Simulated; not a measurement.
# Bi3B2: a trial structure relaxed, part 2 of 3

Aim: relax Bi3B2 from this start, random cell with space group P6mm (No. 183), and see where it ends.

DFT PBE, scalar-relativistic, plane waves, PAW.

## 3. Rough relaxation on the coarse mesh

Input file input.yaml:

```yaml
crystal:
  lattice:
    - [6.7701760313, 0.0, 0.0]
    - [-3.3850880157, 5.8631444312, 0.0]
    - [0.0, 0.0, 3.648282356]
  atoms:
    - { symbol: B, position: [0.6666666667, 0.3333333333, 0.5] }
    - { symbol: B, position: [0.3333333333, 0.6666666667, 0.5] }
    - { symbol: Bi, position: [0.5, 0.0, 0.0] }
    - { symbol: Bi, position: [0.0, 0.5, 0.0] }
    - { symbol: Bi, position: [0.5, 0.5, 0.0] }
basis:
  ecutwfc: 420
kpoints:
  mp_grid: { grid: [3, 3, 6] }
hamiltonian:
  xc: pbe
scf:
  occupations: { method: gaussian, width: 0.1 }
  lower_state_search: "off"
output:
  forces: true
  stress: true
  eigenvalues: true
relax:
  adjacent_minimum: "off"
  f_tol: 0.04
  max_steps: 70
  cell: { stress_tol: 0.4 }
```

On the command line:

```bash
$ dft run input.yaml --threads 1 --pin off --max-ram 2560MiB --backend cpu --events-out ev --progress --plain --runs-dir out
```

The log of the run:

```text
Warning: RAYON_NUM_THREADS=1 ignored (pool sized by the plan → 1); use --threads N
Engine: dft, aarch64-unknown-linux-gnu
Pseudopotentials: kind: paw
Pseudopotential: B, paw, valence charge 3, recommended cutoff 420 eV (normal), B.paw
Pseudopotential: Bi, paw, valence charge 15, recommended cutoff 420 eV (normal), Bi.paw
Functional definition: PBE
  parameter kappa = 0.804
  parameter beta = 0.06672455060314922
  exchange = pbe_x(kappa = kappa, mu = beta*pi^2/3)
  correlation = pbe_c(beta = beta)
Crystal: 5 atoms, lattice volume = 144.817 Å³
Basis set: ecut = 420 eV, 2845 PW (Γ), exchange–correlation on 96×96×50 points (8 copies of the dense FFT grid, shifted against one another)
Bands: 31, of which v1, the nominal top of the filled ones, is band 26 counted from 1 (25 counted from 0)
Symmetry: 24 space group operations
Space group: P6/mmm (ITA 191), of the structure as read, at distance tolerance 5.3e-5 Å
k-points: 12 of 54
Non-local potential: B, projectors of the file, l = 0: 2, l = 1: 2, l = 2: 1
Non-local potential: Bi, projectors of the file, l = 0: 2, l = 1: 2, l = 2: 2, l = 3: 2
PAW form: soft (Blöchl's): semilocal exchange-correlation on the pseudo side does not see the compensation charge
PAW one-centre angular grid: B, 110 points (default); XC on 64 Gauss nodes
PAW one-centre angular grid: Bi, 590 points (default); XC on 64 Gauss nodes
Initial density: superposition of atomic densities (neutral atoms: chi_scale 0, normalization atom), corrected by the library's trained network
Initial wavefunctions: pseudopotential atomic-orbital guess
Functional: x = pbe(κ = 0.804, μ = 0.2195149727645171), c = pbe(β = 0.06672455060314922)
SCF iter   1: F=—  HF=-37495.516636 eV  |F-HF|=—  |Δ(HF+E_count)|=         —  Δρ=3.67e-3  dr2=4.85e-2  ethr=1.77e-3  ⟨swp⟩=6.2  Hψ=1598  notcnv=0
preconditioner: auto → LDOS  [metal: Δε(μ)=0.022 eV  Ē_g=17.768 eV  σ=0.100 eV  W_gap=0.12  n_scr=32 (ndim 8)  ℏωp=22.0 eV  f_vac=0.163  D(μ)=3.79/eV (n_scr^D=32)  β→1.0]
SCF iter   2: F=—  HF=-37495.506561 eV  |F-HF|=—  |Δ(HF+E_count)|=   1.01e-2  Δρ=1.10e-3  dr2=1.33e-3  ethr=9.51e-5  ⟨swp⟩=2.0  Hψ=555  notcnv=0  defer=5
SCF iter   3: F=—  HF=-37495.506984 eV  |F-HF|=—  |Δ(HF+E_count)|=   4.23e-4  Δρ=3.57e-4  dr2=3.68e-4  ethr=2.60e-6  ⟨swp⟩=2.0  Hψ=493  notcnv=0  defer=5
SCF iter   4: F=—  HF=-37495.506953 eV  |F-HF|=—  |Δ(HF+E_count)|=   3.13e-5  Δρ=1.30e-4  dr2=5.56e-5  ethr=7.21e-7  ⟨swp⟩=1.9  Hψ=405  notcnv=0  defer=5
SCF iter   5: F=—  HF=-37495.506919 eV  |F-HF|=—  |Δ(HF+E_count)|=   3.44e-5  Δρ=2.62e-5  dr2=1.11e-6  ethr=1.09e-7  ⟨swp⟩=2.1  Hψ=475  notcnv=0  defer=5
SCF iter   6: F=-37495.506919 eV  HF=-37495.506919 eV  |F-HF|=8.69e-9  |Δ(HF+E_count)|=   2.11e-8  Δρ=5.11e-6  dr2=4.35e-8  ethr=1.96e-10  ⟨swp⟩=10.6  Hψ=2062  notcnv=0
SCF 1 converged in 6 iterations: F = -37495.506919 eV  dr2 = 4.35e-8
relax step   1: F+E_penalty+E_count = -37495.50691853 eV  Δ(F+E_penalty+E_count) = +0.000e0 eV  max|allowed force component| = 1.850e-16 eV/Å  Δτ_max = 0.0000 Å  P = -0.020 GPa  Ω = 144.817 Å³  (6 SCF iters, dr2 threshold 1.00e-7 eV, accepted)
Crystal: 5 atoms, lattice volume = 146.102 Å³
Basis set: ecut = 420 eV, 2837 PW (Γ), exchange–correlation on 96×96×50 points (8 copies of the dense FFT grid, shifted against one another)
Initial density: handed on by an earlier stage of this run
Initial wavefunctions: those handed on with the density
iter 1 solved again at ethr=1.17e-5 eV; its pass at ethr=3.10e-3 eV (dr2=5.96e-3 eV) is discarded
SCF iter   1: F=—  HF=-37495.539065 eV  |F-HF|=—  |Δ(HF+E_count)|=         —  Δρ=1.45e-3  dr2=5.30e-3  ethr=1.17e-5  ⟨swp⟩=2.3  Hψ=2507  notcnv=0
preconditioner: auto → LDOS  [metal: Δε(μ)=0.090 eV  Ē_g=17.700 eV  σ=0.100 eV  W_gap=0.40  n_scr=32 (ndim 8)  ℏωp=21.9 eV  f_vac=0.172  D(μ)=3.90/eV (n_scr^D=32)  β→1.0]
SCF iter   2: F=—  HF=-37495.537843 eV  |F-HF|=—  |Δ(HF+E_count)|=   1.22e-3  Δρ=4.67e-4  dr2=2.19e-4  ethr=1.04e-5  ⟨swp⟩=2.0  Hψ=498  notcnv=0
SCF iter   3: F=—  HF=-37495.537994 eV  |F-HF|=—  |Δ(HF+E_count)|=   1.52e-4  Δρ=9.93e-5  dr2=2.42e-5  ethr=4.30e-7  ⟨swp⟩=2.0  Hψ=544  notcnv=0
SCF iter   4: F=-37495.537992 eV  HF=-37495.537992 eV  |F-HF|=1.24e-7  |Δ(HF+E_count)|=   2.30e-6  Δρ=1.70e-5  dr2=2.83e-7  ethr=9.80e-10  ⟨swp⟩=6.4  Hψ=2219  notcnv=0
SCF 2 converged in 4 iterations: F = -37495.537992 eV  dr2 = 2.83e-7
relax step   2: F+E_penalty+E_count = -37495.53799195 eV  Δ(F+E_penalty+E_count) = -3.107e-2 eV  max|allowed force component| = 1.924e-16 eV/Å  Δτ_max = 0.0000 Å  P = -0.143 GPa  Ω = 146.102 Å³  energy of the carried Pulay correction = -3.971e-4 eV  (4 SCF iters, dr2 threshold 5.00e-7 eV, accepted)
Crystal: 5 atoms, lattice volume = 145.028 Å³
Basis set: ecut = 420 eV, 2831 PW (Γ), exchange–correlation on 96×96×50 points (8 copies of the dense FFT grid, shifted against one another)
iter 1 solved again at ethr=4.21e-6 eV; its pass at ethr=3.10e-3 eV (dr2=2.15e-3 eV) is discarded
SCF iter   1: F=—  HF=-37495.545172 eV  |F-HF|=—  |Δ(HF+E_count)|=         —  Δρ=9.53e-4  dr2=2.01e-3  ethr=4.21e-6  ⟨swp⟩=2.7  Hψ=2322  notcnv=0
preconditioner: auto → LDOS  [metal: Δε(μ)=0.065 eV  Ē_g=17.759 eV  σ=0.100 eV  W_gap=0.34  n_scr=32 (ndim 8)  ℏωp=22.0 eV  f_vac=0.165  D(μ)=2.71/eV (n_scr^D=14)  β→1.0]
SCF iter   2: F=—  HF=-37495.544510 eV  |F-HF|=—  |Δ(HF+E_count)|=   6.62e-4  Δρ=2.67e-4  dr2=5.74e-5  ethr=3.94e-6  ⟨swp⟩=2.0  Hψ=498  notcnv=0
SCF iter   3: F=—  HF=-37495.544550 eV  |F-HF|=—  |Δ(HF+E_count)|=   3.97e-5  Δρ=5.99e-5  dr2=7.34e-6  ethr=1.12e-7  ⟨swp⟩=2.0  Hψ=682  notcnv=0
SCF iter   4: F=—  HF=-37495.544550 eV  |F-HF|=—  |Δ(HF+E_count)|=   3.60e-7  Δρ=2.88e-5  dr2=1.03e-6  ethr=1.44e-8  ⟨swp⟩=2.0  Hψ=678  notcnv=0
SCF iter   5: F=-37495.544549 eV  HF=-37495.544549 eV  |F-HF|=2.31e-9  |Δ(HF+E_count)|=   3.78e-7  Δρ=3.23e-6  dr2=1.22e-8  ethr=9.80e-10  ⟨swp⟩=6.3  Hψ=1712  notcnv=0
SCF 3 converged in 5 iterations: F = -37495.544549 eV  dr2 = 1.22e-8
relax step   3: F+E_penalty+E_count = -37495.54454934 eV  Δ(F+E_penalty+E_count) = -6.557e-3 eV  max|allowed force component| = 1.092e-16 eV/Å  Δτ_max = 0.0000 Å  P = +0.102 GPa  Ω = 145.028 Å³  energy of the carried Pulay correction = -7.430e-5 eV  (5 SCF iters, dr2 threshold 5.00e-7 eV, accepted)
Crystal: 5 atoms, lattice volume = 145.428 Å³
iter 1 solved again at ethr=4.75e-7 eV; its pass at ethr=3.10e-3 eV (dr2=2.42e-4 eV) is discarded
SCF iter   1: F=—  HF=-37495.546854 eV  |F-HF|=—  |Δ(HF+E_count)|=         —  Δρ=3.43e-4  dr2=2.64e-4  ethr=4.75e-7  ⟨swp⟩=3.0  Hψ=2362  notcnv=0
preconditioner: auto → LDOS  [metal: Δε(μ)=0.065 eV  Ē_g=17.749 eV  σ=0.100 eV  W_gap=0.33  n_scr=32 (ndim 8)  ℏωp=22.0 eV  f_vac=0.168  D(μ)=3.05/eV (n_scr^D=14)  β→1.0]
SCF iter   2: F=—  HF=-37495.546767 eV  |F-HF|=—  |Δ(HF+E_count)|=   8.73e-5  Δρ=9.57e-5  dr2=7.75e-6  ethr=4.75e-7  ⟨swp⟩=2.0  Hψ=498  notcnv=0
SCF iter   3: F=—  HF=-37495.546775 eV  |F-HF|=—  |Δ(HF+E_count)|=   7.94e-6  Δρ=1.79e-5  dr2=7.33e-7  ethr=9.80e-10  ⟨swp⟩=8.3  Hψ=2059  notcnv=0
SCF iter   4: F=-37495.546775 eV  HF=-37495.546775 eV  |F-HF|=3.78e-9  |Δ(HF+E_count)|=   1.82e-8  Δρ=2.81e-6  dr2=7.77e-9  ethr=9.80e-10  ⟨swp⟩=6.0  Hψ=1528  notcnv=0
SCF 4 converged in 4 iterations: F = -37495.546775 eV  dr2 = 7.77e-9
relax step   4: F+E_penalty+E_count = -37495.54677488 eV  Δ(F+E_penalty+E_count) = -2.226e-3 eV  max|allowed force component| = 3.331e-17 eV/Å  Δτ_max = 0.0000 Å  P = +0.002 GPa  Ω = 145.428 Å³  energy of the carried Pulay correction = -1.949e-4 eV  (4 SCF iters, dr2 threshold 5.00e-7 eV, accepted)
Basis set: ecut = 420 eV, 2831 PW (Γ), exchange–correlation on 96×96×48 points (8 copies of the dense FFT grid, shifted against one another)
Initial wavefunctions: pseudopotential atomic-orbital guess (no wavefunctions were taken with the density)
iter 1 solved again at ethr=4.44e-8 eV; its pass at ethr=3.10e-3 eV (dr2=2.26e-5 eV) is discarded
SCF iter   1: F=—  HF=-37495.545275 eV  |F-HF|=—  |Δ(HF+E_count)|=         —  Δρ=1.56e-4  dr2=1.16e-6  ethr=4.44e-8  ⟨swp⟩=4.6  Hψ=3004  notcnv=0
preconditioner: auto → LDOS  [metal: Δε(μ)=0.068 eV  Ē_g=17.750 eV  σ=0.100 eV  W_gap=0.34  n_scr=32 (ndim 8)  ℏωp=22.0 eV  f_vac=0.167  D(μ)=3.02/eV (n_scr^D=14)  β→1.0]
SCF iter   2: F=—  HF=-37495.547163 eV  |F-HF|=—  |Δ(HF+E_count)|=   1.89e-3  Δρ=5.95e-6  dr2=1.03e-7  ethr=2.28e-9  ⟨swp⟩=3.2  Hψ=578  notcnv=0
SCF iter   3: F=—  HF=-37495.547164 eV  |F-HF|=—  |Δ(HF+E_count)|=   8.14e-7  Δρ=1.89e-6  dr2=8.42e-9  ethr=2.02e-10  ⟨swp⟩=3.0  Hψ=567  notcnv=0
SCF iter   4: F=-37495.547164 eV  HF=-37495.547164 eV  |F-HF|=1.60e-10  |Δ(HF+E_count)|=   1.42e-7  Δρ=7.52e-7  dr2=7.43e-10  ethr=6.27e-12  ⟨swp⟩=8.4  Hψ=1878  notcnv=0
SCF 5 converged in 4 iterations: F = -37495.547164 eV  dr2 = 7.43e-10
relax step   5: F+E_penalty+E_count = -37495.54716400 eV  Δ(F+E_penalty+E_count) = -3.891e-4 eV  max|allowed force component| = 6.476e-17 eV/Å  Δτ_max = 0.0000 Å  P = +0.002 GPa  Ω = 145.428 Å³  stress off target by 8.54e-2 GPa  SCF on the basis re-selected at this cell (its energy is not comparable with the rows above)  (4 SCF iters)
basis re-selected at this cell: Δ(F+E_penalty+E_count) = -3.891e-4 eV, ΔP = +0.000 GPa vs the last step (what re-selecting the basis moved, of the pressure what is left beyond the Pulay correction that the steps carried, after the strain that the cell walked since its last selection, with what the two solves' SCF thresholds leave and, on support functions, any second-order correction that the steps lacked; it is no measure of the basis error at this ecutwfc). The dense FFT grid was sized anew with the basis: this SCF ran on 48×48×24 points, the steps before it on 48×48×25, so part of this shift can come from that change (see relax.cell in the input reference). This SCF's stress stands 8.54e-2 GPa from its target on what of the cell is left free (relax.cell.stress_tol is 4.00e-1 GPa) and its largest allowed force component is 6.48e-17 eV/Å (relax.f_tol is 4.00e-2 eV/Å): within both
SCF converged after 4 iterations
Free energy (F): -37495.547164 eV
Harris-Foulkes:  -37495.547164 eV  (|F-HF|=1.60e-10)
Internal energy: -37495.532048 eV  (E = F + TS)
E sigma→0 (E₀):  -37495.539606 eV
Entropy (-TS):   -0.015116 eV (-3.023 meV/atom)
Fermi energy:    7.407149 eV
--- Per-component energies (eV) ---
  E_band       = -420.999901
  E_kinetic    = 986.511155
  E_local      = -5863.289656  (includes V_loc(G=0)·N_el)
  E_nonlocal   = 1709.082743
  E_hartree    = 2056.290856
  E_xc         = -512.738205
  E_vxc        = -501.913308  (∫ρ·V_xc dr)
  E_paw        = -32146.768918  (= ΣΔE_a)
  E_vpaw       = -863.972922  (= ΣTr[D̂ρ^β])
  E_aug_tail   = -0.001291  (compensation charges beyond the density's cutoff)
  E_ewald      = -3724.618732
  E_smearing   = -0.015116  (= −TS)
  E_closure    = -0.000000  (closes the sum)
  Σ components = -37495.547164   (vs F -37495.547164, Δ=0.00e0)
--- Forces (eV/Å), atoms counted from 1 ---
  atom   1  B      0.00000000    -0.00000000     0.00000000
  atom   2  B      0.00000000     0.00000000    -0.00000000
  atom   3  Bi    -0.00000000     0.00000000     0.00000000
  atom   4  Bi     0.00000000     0.00000000     0.00000000
  atom   5  Bi     0.00000000    -0.00000000     0.00000000
  max |Σ_I F_I| component: 3.70e-17 eV/Å
--- Stress (GPa, compression-positive) ---
       -0.040068       0.000000      -0.000000
        0.000000      -0.040068       0.000000
       -0.000000       0.000000       0.085394
  P = ⅓ Tr σ = 0.0018 GPa (0.018 kbar)
--- Band table (eV; the first three rows and the last of 12) ---
  k-point 0: bands = ["-15.5496", "-15.5087", "-15.5087", "-15.4712", "-15.4364", "-15.4269", "-15.4269", "-15.3855", "-15.3855", "-15.3557", "-15.3557", "-15.3495", "-15.3473", "-15.3473", "-15.2987", "-5.9268", "-3.3797", "-3.3797", "-1.0676", "3.5104", "3.5104", "5.4016", "5.9435", "8.0546", "8.0546", "8.6406", "9.6633", "9.8478", "9.8478", "10.0474", "10.3578"]
  k-point 1: bands = ["-15.5383", "-15.5003", "-15.5003", "-15.4540", "-15.4488", "-15.4073", "-15.4073", "-15.3978", "-15.3978", "-15.3583", "-15.3577", "-15.3577", "-15.3474", "-15.3474", "-15.2981", "-5.6446", "-3.1144", "-3.1144", "-0.7232", "3.1271", "3.8579", "3.8579", "6.5219", "7.2465", "7.2465", "7.3352", "8.2887", "8.2887", "9.9243", "10.7158", "12.0977"]
  k-point 2: bands = ["-15.5252", "-15.4903", "-15.4903", "-15.4888", "-15.4225", "-15.4225", "-15.3945", "-15.3814", "-15.3814", "-15.3782", "-15.3782", "-15.3759", "-15.3100", "-15.3100", "-15.2969", "-4.8884", "-2.4284", "-2.4284", "0.2749", "0.6902", "4.0403", "4.5251", "4.5251", "4.8167", "4.8167", "8.3968", "8.4104", "8.4104", "10.5351", "11.1715", "11.1715"]
  k-point 11: bands = ["-15.4632", "-15.4602", "-15.4602", "-15.4490", "-15.4490", "-15.4142", "-15.4091", "-15.3972", "-15.3972", "-15.3870", "-15.3870", "-15.3784", "-15.3286", "-15.3286", "-15.3033", "-3.4611", "-3.4611", "-2.0278", "0.3613", "0.3613", "3.2344", "4.4774", "4.4774", "5.8268", "5.8268", "6.5547", "8.0997", "8.4223", "8.4223", "9.3215", "11.0320"]
--- Relaxed structure (4 steps of the walk, 4 accepted, 1 SCFs on fresh bases) ---
  F+E_penalty+E_count = -37495.54716400 eV   max|allowed force component| = 6.476e-17 eV/Å   (the final SCF, on the basis selected at the relaxed cell)
  cell:  # Å, volume = 145.4280 Å³
    - [6.882679859810421, 2.934729937910113e-11, 0.0]
    - [-3.441339929930625, 5.960575604696669, 0.0]
    - [0.0, 0.0, 3.544885133603924]
  atoms:
    - { symbol: B, position: [0.6666666666666669, 0.33333333333333337, 0.5000000000000001] }
    - { symbol: B, position: [0.33333333333333337, 0.6666666666666669, 0.5000000000000001] }
    - { symbol: Bi, position: [0.5, 0.0, 0.0] }
    - { symbol: Bi, position: [5.551115123125783e-17, 0.5000000000000001, 0.0] }
    - { symbol: Bi, position: [0.5, 0.5000000000000001, 0.0] }
```

Wall time 21 s (1 thread of Arm Neoverse V1, shared host); peak memory 0.38 GiB.

Relaxation path:

```csv
step,energy from step 1 (eV/cell),largest force component (eV/Å),pressure (GPa),volume (Å³)
1,0.0000,0.0000,-0.02,144.82
2,-0.0311,0.0000,-0.14,146.10
3,-0.0376,0.0000,0.10,145.03
4,-0.0399,0.0000,0.00,145.43
5,-0.0402,0.0000,0.00,145.43
```

Step 1 is the start. Step 5 repeats the geometry before it on a plane-wave basis chosen anew for that cell, so its energy need not be comparable with the rows above.

|  | before | after | change |
| --- | --- | --- | --- |
| a (Å) | 6.770 | 6.883 | +1.7 % |
| b (Å) | 6.770 | 6.883 | +1.7 % |
| c (Å) | 3.648 | 3.545 | -2.8 % |
| volume (Å³/atom) | 28.96 | 29.09 | +0.4 % |
| shortest distance (Å) | 2.673 | 2.663 | -0.4 % |
| space group (0.01 Å) | P6/mmm | P6/mmm | same |

The run keeps the 24 symmetry operations of the start, so it could not have lowered the symmetry.

(Part 2 of 3 ends here.)
